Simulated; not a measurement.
# Al24Zn24N24O24 interface cell: relaxing cell and atoms and single point

Aim: for Al24Zn24N24O24 interface cell, 2 runs in a chain (relaxing cell and atoms and single point).

Method: DFT PBEsol, scalar-relativistic, plane waves, PAW, and further levels as typed in the inputs.

## 1. The structure to begin with

It takes space group P3m1 (No. 156, trigonal). Conventional cell: a = 6.220 Å, b = 6.220 Å, c = 30.600 Å, α = 90.00°, β = 90.00°, γ = 120.00°. Zn (site symmetry m) is surrounded by 3 O at 1.90 Å and 1 N at 1.94 Å. N (site symmetry m) is surrounded by 3 Al at 1.90 Å and 1 Zn at 1.94 Å. Al (site symmetry 3m) has 3 O at 1.90 Å and 1 N at 1.94 Å as nearest neighbours. N (site symmetry 3m) has 4 Al at 1.90 to 1.94 Å as nearest neighbours. Al (site symmetry 3m) is surrounded by 4 N at 1.90 to 1.94 Å. Al (site symmetry m) is surrounded by 4 N at 1.90 to 1.94 Å. Around N (site symmetry m) lie 4 Al at 1.90 to 1.94 Å. Only part of the 48 independent sites is listed.

Coordinates:

```
Zn N Al O
1.0
     6.22000    0.00000    0.00000
    -3.11000    5.38668    0.00000
     0.00000    0.00000   30.60000
Zn N Al O
24 24 24 24
Direct
  0.16667 0.33333 0.00000
  0.66667 0.33333 0.00000
  0.16667 0.83333 0.00000
  0.66667 0.83333 0.50000
  0.33333 0.16667 0.58333
  0.83333 0.16667 0.58333
  0.33333 0.66667 0.58333
  0.83333 0.66667 0.58333
  0.16667 0.33333 0.66667
  0.66667 0.33333 0.66667
  0.16667 0.83333 0.66667
  0.66667 0.83333 0.66667
  0.33333 0.16667 0.75000
  0.83333 0.16667 0.75000
  0.33333 0.66667 0.75000
  0.83333 0.66667 0.75000
  0.16667 0.33333 0.83333
  0.66667 0.33333 0.83333
  0.16667 0.83333 0.83333
  0.66667 0.83333 0.83333
  0.33333 0.16667 0.91667
  0.83333 0.16667 0.91667
  0.33333 0.66667 0.91667
  0.83333 0.66667 0.91667
  0.16667 0.33333 0.06333
  0.66667 0.33333 0.06333
  0.16667 0.83333 0.06333
  0.66667 0.83333 0.06333
  0.33333 0.16667 0.14667
  0.83333 0.16667 0.14667
  0.33333 0.66667 0.14667
  0.83333 0.66667 0.14667
  0.16667 0.33333 0.23000
  0.66667 0.33333 0.23000
  0.16667 0.83333 0.23000
  0.66667 0.83333 0.23000
  0.33333 0.16667 0.31333
  0.83333 0.16667 0.31333
  0.33333 0.66667 0.31333
  0.83333 0.66667 0.31333
  0.16667 0.33333 0.39667
  0.66667 0.33333 0.39667
  0.16667 0.83333 0.39667
  0.66667 0.83333 0.39667
  0.33333 0.16667 0.48000
  0.83333 0.16667 0.48000
  0.33333 0.66667 0.48000
  0.83333 0.66667 0.48000
  0.66667 0.83333 0.00000
  0.33333 0.16667 0.08333
  0.83333 0.16667 0.08333
  0.33333 0.66667 0.08333
  0.83333 0.66667 0.08333
  0.16667 0.33333 0.16667
  0.66667 0.33333 0.16667
  0.16667 0.83333 0.16667
  0.66667 0.83333 0.16667
  0.33333 0.16667 0.25000
  0.83333 0.16667 0.25000
  0.33333 0.66667 0.25000
  0.83333 0.66667 0.25000
  0.16667 0.33333 0.33333
  0.66667 0.33333 0.33333
  0.16667 0.83333 0.33333
  0.66667 0.83333 0.33333
  0.33333 0.16667 0.41667
  0.83333 0.16667 0.41667
  0.33333 0.66667 0.41667
  0.83333 0.66667 0.41667
  0.16667 0.33333 0.50000
  0.66667 0.33333 0.50000
  0.16667 0.83333 0.50000
  0.16667 0.33333 0.56333
  0.66667 0.33333 0.56333
  0.16667 0.83333 0.56333
  0.66667 0.83333 0.56333
  0.33333 0.16667 0.64667
  0.83333 0.16667 0.64667
  0.33333 0.66667 0.64667
  0.83333 0.66667 0.64667
  0.16667 0.33333 0.73000
  0.66667 0.33333 0.73000
  0.16667 0.83333 0.73000
  0.66667 0.83333 0.73000
  0.33333 0.16667 0.81333
  0.83333 0.16667 0.81333
  0.33333 0.66667 0.81333
  0.83333 0.66667 0.81333
  0.16667 0.33333 0.89667
  0.66667 0.33333 0.89667
  0.16667 0.83333 0.89667
  0.66667 0.83333 0.89667
  0.33333 0.16667 0.98000
  0.83333 0.16667 0.98000
  0.33333 0.66667 0.98000
  0.83333 0.66667 0.98000
```

(Part 1 of 3 ends here.)

Wall times with 96 atoms in the input: PBE single point, 16 s; PBEsol cell relaxation, 3.4 min. They ran on 8 threads of Intel Xeon 6975P-C (Granite Rapids). Launch command: `dft run input.yaml --threads 8 --pin off --max-ram 23552MiB --backend cpu --events-out ev --progress --plain --runs-dir out`. The times give a sense of scale, and aren't a controlled comparison. The hosts were shared, and the program was a development build.
